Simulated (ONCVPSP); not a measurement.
**Ge: generating and testing an ONCV potential**

Aim: build the potential from the settings below, then test how well it stands in for the atom: other configurations, scattering, ghost states and the plane-wave cutoff that it needs.

Program: ONCVPSP 4.0.1.1 (patched build). Reference atom: PBE, scalar-relativistic, spherical and spin-unpolarised. All values are calculated.

## (1) Starting point

The settings as typed:

* element: germanium (Ge, Z = 32)
* type: optimised norm-conserving Vanderbilt (ONCV)
* frozen core: [Ar]
* valence charge: 14
* reference configuration: 3d10 4s2 4p1.75 (charge +0.25)
* partial waves: 4s: rc 1.65 bohr, ncon 3, nbas 7, qcut 4.9 1/bohr, 2 projectors, debl 2.7 Ha; 4p: rc 1.90 bohr, ncon 3, nbas 6, qcut 3.5 1/bohr, 3 projectors, debl 1.8 Ha; 3d: rc 1.30 bohr, ncon 4, nbas 9, qcut 10.7 1/bohr, local
* local potential: the d channel
* core correction: polynomial model core, fcfact 0.2

An earlier all-electron run gives the scale for the radii.

All-electron outer shells of the reference configuration (PBE, scalar-relativistic, ld1.x):

```
shell  level (eV)  outermost node (bohr)  outermost maximum (bohr)
   3s     -170.53                   0.26                      0.54
   3p     -117.66                   0.23                      0.54
   3d      -31.35                      –                      0.50
   4s      -13.61                   0.77                      1.73
   4p       -5.59                   0.82                      2.19
```

## (2) Generation

Input file Ge.dat:

```
# ATOM AND REFERENCE CONFIGURATION
# atsym  z   nc   nv     iexc    psfile
  Ge 32.00    5    3        4      upf
#
#   n    l    f
    1    0    2.00
    2    0    2.00
    2    1    6.00
    3    0    2.00
    3    1    6.00
    3    2   10.00
    4    0    2.00
    4    1    1.75
#
# PSEUDOPOTENTIAL AND OPTIMIZATION
# lmax
    2
#
#   l,   rc,      ep,       ncon, nbas, qcut
    0    1.65    0.00    3    7    4.90
    1    1.90    0.00    3    6    3.50
    2    1.30    0.00    4    9   10.70
#
# LOCAL POTENTIAL
# lloc, lpopt,  rc(5),   dvloc0
    2    5    1.30    0.00
#
# VANDERBILT-KLEINMAN-BYLANDER PROJECTORs
# l, nproj, debl
    0    2    2.70
    1    3    1.80
    2    0    3.50
#
# MODEL CORE CHARGE
# icmod, fcfact, rcfact
    1    0.20    0.00
#
# LOG DERIVATIVE ANALYSIS
# epsh1, epsh2, depsh
   -3.00    5.00    0.02
#
# OUTPUT GRID
# rlmax, drl
    6.00    0.01
#
# TEST CONFIGURATIONS
# ncnf
    4
# nvcnf
#   n    l    f
    3
    3    2   10.00
    4    0    2.00
    4    1    2.00
#
    3
    3    2   10.00
    4    0    2.00
    4    1    1.00
#
    3
    3    2   10.00
    4    0    2.00
    4    1    0.00
#
    3
    3    2    9.00
    4    0    2.00
    4    1    2.00
#
```

Launch:

```bash
$ oncvpsp.x < Ge.dat > Ge.out
```

The output, Ge.out (without the consistency checks and plot data):

```text
ONCVPSP  (Optimized Norm-Conservinng Vanderbilt PSeudopotential)
scalar-relativistic version 4.0.1.1, modified

#   n    l    f        energy (Ha)
    1    0    2.00    -4.0289121E+02
    2    0    2.00    -5.0487595E+01
    2    1    6.00    -4.4126971E+01
    3    0    2.00    -6.2669668E+00
    3    1    6.00    -4.3240235E+00
    3    2   10.00    -1.1521171E+00
    4    0    2.00    -5.0015417E-01
    4    1    1.75    -2.0533131E-01

Reference configufation results
  iterations    26
  all-electron total energy (Ha)   -2.09878969D+03

Begin loop to  construct optimized pseudo wave functions
and semi-local pseudopoentials for all angular momenta

   Wellstate for l =  0  n =  6
     eigenvalue =   2.1998
     asymptotic potential =   2.6998
     half-point radius =  3.5932

Calculating optimized projector #   1

 for l=   0

    Fraction of norm inside rc  0.310440
    Optimizing pswf for qcut=   4.89 a_B^-1,  ecut=  11.96 Ha
    Residual kinetic energy error=  5.00D-05 Ha

    Energy error per electron        Cutoff
         Ha          eV             Ha
         0.01000     0.27211        6.35
         0.00100     0.02721        9.00
         0.00010     0.00272       11.33
         0.00001     0.00027       27.43

Calculating optimized projector #   2

 for l=   0

    Fraction of norm inside rc  0.098069
    Optimizing pswf for qcut=   4.89 a_B^-1,  ecut=  11.96 Ha
    Residual kinetic energy error=  2.10D-04 Ha

    Energy error per electron        Cutoff
         Ha          eV             Ha
         0.01000     0.27211        8.06
         0.00100     0.02721       10.18
         0.00010     0.00272       17.27
         0.00001     0.00027       70.37

   Wellstate for l =  1  n =  6
     eigenvalue =   1.5947
     asymptotic potential =   2.0947
     half-point radius =  4.5545

   Wellstate for l =  1  n =  6
     eigenvalue =   3.3947
     asymptotic potential =   3.8947
     half-point radius =  3.2104

Calculating optimized projector #   1

 for l=   1

    Fraction of norm inside rc  0.230544
    Optimizing pswf for qcut=   3.49 a_B^-1,  ecut=   6.09 Ha
    Residual kinetic energy error=  7.32D-04 Ha

    Energy error per electron        Cutoff
         Ha          eV             Ha
         0.01000     0.27211        1.86
         0.00100     0.02721        5.21
         0.00010     0.00272       24.79
         0.00001     0.00027       41.11

Calculating optimized projector #   2

 for l=   1

    Fraction of norm inside rc  0.120517
    Optimizing pswf for qcut=   3.49 a_B^-1,  ecut=   6.09 Ha
    Residual kinetic energy error=  4.04D-03 Ha

    Energy error per electron        Cutoff
         Ha          eV             Ha
         0.01000     0.27211        4.20
         0.00100     0.02721        8.33
         0.00010     0.00272       25.03
         0.00001     0.00027       48.54

Calculating optimized projector #   3

 for l=   1

    Fraction of norm inside rc  0.129708
    Optimizing pswf for qcut=   3.49 a_B^-1,  ecut=   6.09 Ha
    Residual kinetic energy error=  3.89D-02 Ha

    Energy error per electron        Cutoff
         Ha          eV             Ha
         0.01000     0.27211        9.80
         0.00100     0.02721       34.56
         0.00010     0.00272       58.62
         0.00001     0.00027       86.23

Calculating optimized projector #   1

 for l=   2

    Fraction of norm inside rc  0.913723
    Optimizing pswf for qcut=  10.69 a_B^-1,  ecut=  57.10 Ha
    Residual kinetic energy error=  2.61D-04 Ha

    Energy error per electron        Cutoff
         Ha          eV             Ha
         0.01000     0.27211       46.44
         0.00100     0.02721       52.88
         0.00010     0.00272       96.48
         0.00001     0.00027      189.97

Construct Vanderbilt / Kleinmman-Bylander projectors

B matrix Hermiticity error, ll=   0
   1   2   -1.6302E-04

  Orthonormal projector coefficients  1.5589E+01  1.5374E+00

B matrix Hermiticity error, ll=   1
   1   2   -7.2855E-05
   1   3   -1.6849E-04
   2   3   -9.6498E-05

  Orthonormal projector coefficients  1.7424E+01  8.3372E+00  5.2675E-01

Model core correction analysis
  based on d2Exc/dn_idn_j

d2excae - all-electron derivatives

   -3.327449D-02   -5.358606D-03   -2.273313D-03
   -5.826257D-03   -1.608850D-02   -7.476878D-03
   -2.688914D-03   -8.747500D-03   -4.216652D-03

d2excps - pseudofunction derivatives with no core correction

   -4.939762D-02   -5.813658D-03   -2.410197D-03
   -6.296177D-03   -1.724511D-02   -7.907796D-03
   -2.839123D-03   -9.219743D-03   -4.390506D-03

rms 2nd derivative error    5.397543E-03

Polynomial model core charge

d2excps - pseudofunction derivatives with core correction

   -4.150763D-02   -5.211031D-03   -2.189142D-03
   -5.678713D-03   -1.610240D-02   -7.427844D-03
   -2.604739D-03   -8.698328D-03   -4.156245D-03

rms 2nd derivative error    2.745722E-03

Pseudoatom total energy  -87.454062

Diagnostic tests using Vanderbilt-Kleinman-Bylander pseudopotentials
  1 or more projectors used as specified by nproj input data

   l    rcore       rmatch      e in        delta e   norm test  slope test

   0   1.6531594   1.7033529  -0.5001542   0.0000041   1.0000358   0.9996195
   0   1.6531594   1.7033529   2.1998458   0.0000385   1.0002652   1.0002652

   1   1.9083862   1.9663290  -0.2053313   0.0000188   1.0000529   0.9995962
   1   1.9083862   1.9663290   1.5946687   0.0000458   1.0002296   1.0002296
   1   1.9083862   1.9663290   3.3946687   0.0001655   1.0000805   1.0000805

   2   1.3013542   1.3408661  -1.1521171  -0.0000041   0.9999933   1.0000131

 Testing for bound ghosts
   n   l    E NL Schr. Eq   E Basis Diag.   E Cutoff

       0                       -6.785014     68.19  WARNING - GHOST(-)
   1   0       -0.500150       -0.491684     68.19

   2   1       -0.205313       -0.189424     60.49

 Testing for highly-localized positive-energy ghosts
       l    <radius>/rc     E Basis Diag.   E Cutoff

       1        0.280767        4.935788     60.49  WARNING - GHOST(+)

Test configuration 0

   n   l     f        eae           eps        diff
   1   0  2.0000 -402.89120595
   2   0  2.0000  -50.48759469
   2   1  6.0000  -44.12697097
   3   0  2.0000   -6.26696681
   3   1  6.0000   -4.32402350
   3   2 10.0000   -1.15211709   -1.15212114   -4.06D-06
   4   0  2.0000   -0.50015417   -0.50015008    4.09D-06
   4   1  1.7500   -0.20533131   -0.20531255    1.88D-05

    Total energies and differences
      AE_ref= -2.09878969D+03  AE_tst= -2.09878969D+03  dif=  0.00D+00
      PS_ref= -8.74540623D+01  PS_tst= -8.74540623D+01  dif= -1.42D-14
      PSP excitation error=  1.42D-14

Test configuration 1

   n   l     f        eae           eps        diff
   1   0  2.0000 -402.81570560
   2   0  2.0000  -50.41248757
   2   1  6.0000  -44.05181077
   3   0  2.0000   -6.19192659
   3   1  6.0000   -4.24897334
   3   2 10.0000   -1.07715362   -1.07731663   -1.63D-04
   4   0  2.0000   -0.43112376   -0.43111531    8.44D-06
   4   1  2.0000   -0.14315416   -0.14313647    1.77D-05

    Total energies and differences
      AE_ref= -2.09878969D+03  AE_tst= -2.09883316D+03  dif= -4.35D-02
      PS_ref= -8.74540623D+01  PS_tst= -8.74975326D+01  dif= -4.35D-02
      PSP excitation error=  8.70D-07

Test configuration 2

   n   l     f        eae           eps        diff
   1   0  2.0000 -403.15060002
   2   0  2.0000  -50.74465659
   2   1  6.0000  -44.38432619
   3   0  2.0000   -6.52362329
   3   1  6.0000   -4.58069972
   3   2 10.0000   -1.40818962   -1.40750550    6.84D-04
   4   0  2.0000   -0.72980429   -0.72986233   -5.80D-05
   4   1  1.0000   -0.41315242   -0.41316262   -1.02D-05

    Total energies and differences
      AE_ref= -2.09878969D+03  AE_tst= -2.09855959D+03  dif=  2.30D-01
      PS_ref= -8.74540623D+01  PS_tst= -8.72239384D+01  dif=  2.30D-01
      PSP excitation error= -2.32D-05

Test configuration 3

   n   l     f        eae           eps        diff
   1   0  2.0000 -403.55957955
   2   0  2.0000  -51.14734444
   2   1  6.0000  -44.78776752
   3   0  2.0000   -6.92516083
   3   1  6.0000   -4.98220147
   3   2 10.0000   -1.80786425   -1.80597221    1.89D-03
   4   0  2.0000   -1.07491036   -1.07528189   -3.72D-04

    Total energies and differences
      AE_ref= -2.09878969D+03  AE_tst= -2.09799220D+03  dif=  7.97D-01
      PS_ref= -8.74540623D+01  PS_tst= -8.66563804D+01  dif=  7.98D-01
      PSP excitation error= -1.98D-04

Test configuration 4

   n   l     f        eae           eps        diff
   1   0  2.0000 -403.60108251
   2   0  2.0000  -51.23847114
   2   1  6.0000  -44.87440571
   3   0  2.0000   -6.93659306
   3   1  6.0000   -4.98495306
   3   2  9.0000   -1.79004533   -1.80590191   -1.59D-02
   4   0  2.0000   -0.83547394   -0.83372544    1.75D-03
   4   1  2.0000   -0.48434661   -0.48304428    1.30D-03

    Total energies and differences
      AE_ref= -2.09878969D+03  AE_tst= -2.09741149D+03  dif=  1.38D+00
      PS_ref= -8.74540623D+01  PS_tst= -8.60666106D+01  dif=  1.39D+00
      PSP excitation error= -9.25D-03
```

It took 3.8 s on 1 thread of Neoverse-V1, shared host.

Partial waves on a coarse radial grid (AE all-electron, PS pseudo):

| r (bohr) | 4p AE | 4p PS | 4s AE | 4s PS |
| --- | --- | --- | --- | --- |
| 0.095 | 0.1498 | 0.0028 | 0.1419 | 0.0009 |
| 0.190 | 0.0646 | 0.0111 | 0.1571 | 0.0058 |
| 0.285 | -0.1089 | 0.0251 | -0.1004 | 0.0181 |
| 0.380 | -0.2239 | 0.0449 | -0.2962 | 0.0406 |
| 0.475 | -0.2555 | 0.0701 | -0.3501 | 0.0750 |
| 0.570 | -0.2228 | 0.1004 | -0.2902 | 0.1217 |
| 0.665 | -0.1512 | 0.1349 | -0.1648 | 0.1799 |
| 0.760 | -0.0609 | 0.1728 | -0.0126 | 0.2473 |
| 0.855 | 0.0353 | 0.2130 | 0.1419 | 0.3210 |
| 0.950 | 0.1293 | 0.2549 | 0.2850 | 0.3975 |
| 1.045 | 0.2170 | 0.2978 | 0.4096 | 0.4732 |
| 1.140 | 0.2961 | 0.3415 | 0.5135 | 0.5447 |
| 1.235 | 0.3658 | 0.3857 | 0.5966 | 0.6090 |
| 1.330 | 0.4259 | 0.4298 | 0.6603 | 0.6637 |
| 1.425 | 0.4769 | 0.4729 | 0.7066 | 0.7069 |
| 1.520 | 0.5194 | 0.5134 | 0.7377 | 0.7376 |
| 1.615 | 0.5541 | 0.5496 | 0.7559 | 0.7559 |
| 1.710 | 0.5817 | 0.5796 | 0.7632 | 0.7632 |
| 1.805 | 0.6028 | 0.6024 | 0.7614 | 0.7614 |
| 1.900 | 0.6182 | 0.6181 | 0.7521 | 0.7521 |
| 1.995 | 0.6284 | 0.6283 | 0.7368 | 0.7367 |
| 2.090 | 0.6341 | 0.6340 | 0.7167 | 0.7166 |
| 2.185 | 0.6357 | 0.6357 | 0.6929 | 0.6929 |
| 2.280 | 0.6340 | 0.6339 | 0.6665 | 0.6664 |
| 2.375 | 0.6292 | 0.6292 | 0.6381 | 0.6381 |
| 2.470 | 0.6219 | 0.6219 | 0.6084 | 0.6084 |

Densities times 4π (e/bohr³); a dash where the program caps the true core:

| r (bohr) | pseudo valence | true core | model core |
| --- | --- | --- | --- |
| 0.095 | 0.3022 | – | 15.74 |
| 0.285 | 14.68 | 204.5 | 15.29 |
| 0.475 | 42.91 | 65.32 | 13.36 |
| 0.665 | 38.63 | 28.71 | 9.791 |
| 0.855 | 16.84 | 9.268 | 5.652 |
| 1.045 | 5.721 | 2.679 | 2.404 |
| 1.235 | 2.616 | 0.747 | 0.746 |
| 1.425 | 1.546 | 0.2066 | 0.2066 |
| 1.615 | 1.03 | 0.0575 | 0.0575 |
| 1.805 | 0.7304 | 0.01609 | 0.01609 |
| 1.995 | 0.5308 | 0.004553 | 0.004553 |
| 2.185 | 0.3896 | 0.001301 | 0.001301 |
| 2.375 | 0.2867 | 0.0003747 | 0.0003747 |

## (3) The configuration tests of the same run

Excitation and ionisation energies from 3d10 4s2 4p1.75, with the error of the potential.

```tsv
valence configuration	charge	ΔE all-electron (eV)	error AE − PS (meV)
3d10 4s2 4p2	0	-1.183	0.0
3d10 4s2 4p1	+1	6.261	-0.6
3d10 4s2 4p0	+2	21.701	-5.4
3d9 4s2 4p2	+1	37.503	-252
```

## (4) Scattering by logarithmic derivatives

Taken from the files of the generation run. The phase is arctan(r·R′/R) of the radial function R, unwrapped, with energies in Ha. A pole is an energy at which the radial function vanishes at the test radius. The pseudo phase is shifted by a multiple of π to meet the all-electron one at the reference energy. Levels narrower than the energy grid can be missing from the poles. The last column is the largest difference on the grid between −0.5 and +0.5 Ha.

| channel | radius (bohr) | reference (Ha) | poles AE | poles PS | window around the reference with phases within 0.05 rad (Ha) | largest difference near zero (rad) |
| --- | --- | --- | --- | --- | --- | --- |
| s | 1.67 | -0.50 | 2.47 | 2.47 | the whole range | 0.000 |
| p | 1.93 | -0.21 | 1.96 | 1.96, 4.85 | below 4.5 | 0.000 |
| d | 1.32 | -1.15 | -0.67 | -0.59 | -1.4 to -0.4 | 0.118 |

Phases (rad) along the scan:

| E (Ha) | d AE | d PS | s AE | s PS |
| --- | --- | --- | --- | --- |
| -2.98 | 1.030 | 1.108 | 1.138 | 1.134 |
| -2.54 | 0.896 | 1.001 | 1.056 | 1.053 |
| -2.10 | 0.601 | 0.757 | 0.926 | 0.924 |
| -1.66 | -0.211 | -0.052 | 0.700 | 0.698 |
| -1.22 | -1.151 | -1.149 | 0.276 | 0.275 |
| -0.78 | -1.519 | -1.499 | -0.357 | -0.357 |
| -0.34 | -1.695 | -1.641 | -0.863 | -0.863 |
| 0.10 | -1.818 | -1.723 | -1.141 | -1.141 |
| 0.54 | -1.930 | -1.784 | -1.297 | -1.297 |
| 0.98 | -2.057 | -1.837 | -1.394 | -1.394 |
| 1.42 | -2.224 | -1.889 | -1.462 | -1.462 |
| 1.86 | -2.470 | -1.944 | -1.514 | -1.514 |
| 2.30 | -2.842 | -2.006 | -1.556 | -1.556 |
| 2.74 | -3.318 | -2.083 | -1.594 | -1.594 |
| 3.18 | -3.743 | -2.180 | -1.629 | -1.630 |
| 3.62 | -4.029 | -2.310 | -1.666 | -1.667 |
| 4.06 | -4.212 | -2.491 | -1.706 | -1.708 |
| 4.50 | -4.332 | -2.741 | -1.754 | -1.760 |
| 4.94 | -4.417 | -3.065 | -1.817 | -1.832 |

## (5) Plane-wave cutoff and ghosts

Read off the output, the cutoffs (Ha) at which the residual kinetic energy of the hardest occupied pseudo-wave falls to 1 and 0.1 mHa per electron: 53 Ha and 96 Ha.

The program's own ghost test: GHOST(-) flagged for s at -184.6 eV; GHOST(+) flagged for p at 134.3 eV.

Cutoff (Ha) at which the first wave of each channel reaches a given error (Ha per electron):

| error | s | p | d |
| --- | --- | --- | --- |
| 1.0e-02 | 6.3 | 1.9 | 46.4 |
| 3.2e-03 | 7.8 | 2.6 | 49.9 |
| 1.0e-03 | 9.0 | 5.2 | 52.9 |
| 3.2e-04 | 10.1 | 10.6 | 57.5 |
| 1.0e-04 | 11.3 | 24.8 | 96.5 |
| 3.2e-05 | 13.8 | 29.5 | 172.9 |
| 1.0e-05 | 27.4 | 41.1 | 190.0 |

## (6) Summary of results

| quantity | value |
| --- | --- |
| cutoffs for 1 and 0.1 mHa per electron, occupied waves | 53 Ha and 96 Ha |
| bound ghosts | s at -184.63 eV |
| GHOST(+) flags | p at 134 eV |
| largest test error (AE − PS) | -252 meV, for 3d9 4s2 4p2 |
| largest phase difference near zero energy, channels read | 0.118 rad |
| rms error of d²Exc/dn², without and with the model core | 5.40 and 2.75 mHa |

It has a bound ghost (s), a state that the atom doesn't have, and that rules the file out. The worst unpolarised test, 3d9 4s2 4p2, is off by 252 meV on 37.5 eV; by total energies transferability rates as poor. The potential is hard: the looser tolerance needs 53 Ha. At the looser tolerance the 3d wave is the slowest; 4s needs 9 Ha. Of the channels read, d scatters worst near zero energy, by up to 0.12 rad (at the energies tabulated). The program also flags highly localised states, GHOST(+) (p). All of this concerns the isolated atom, not yet a solid.
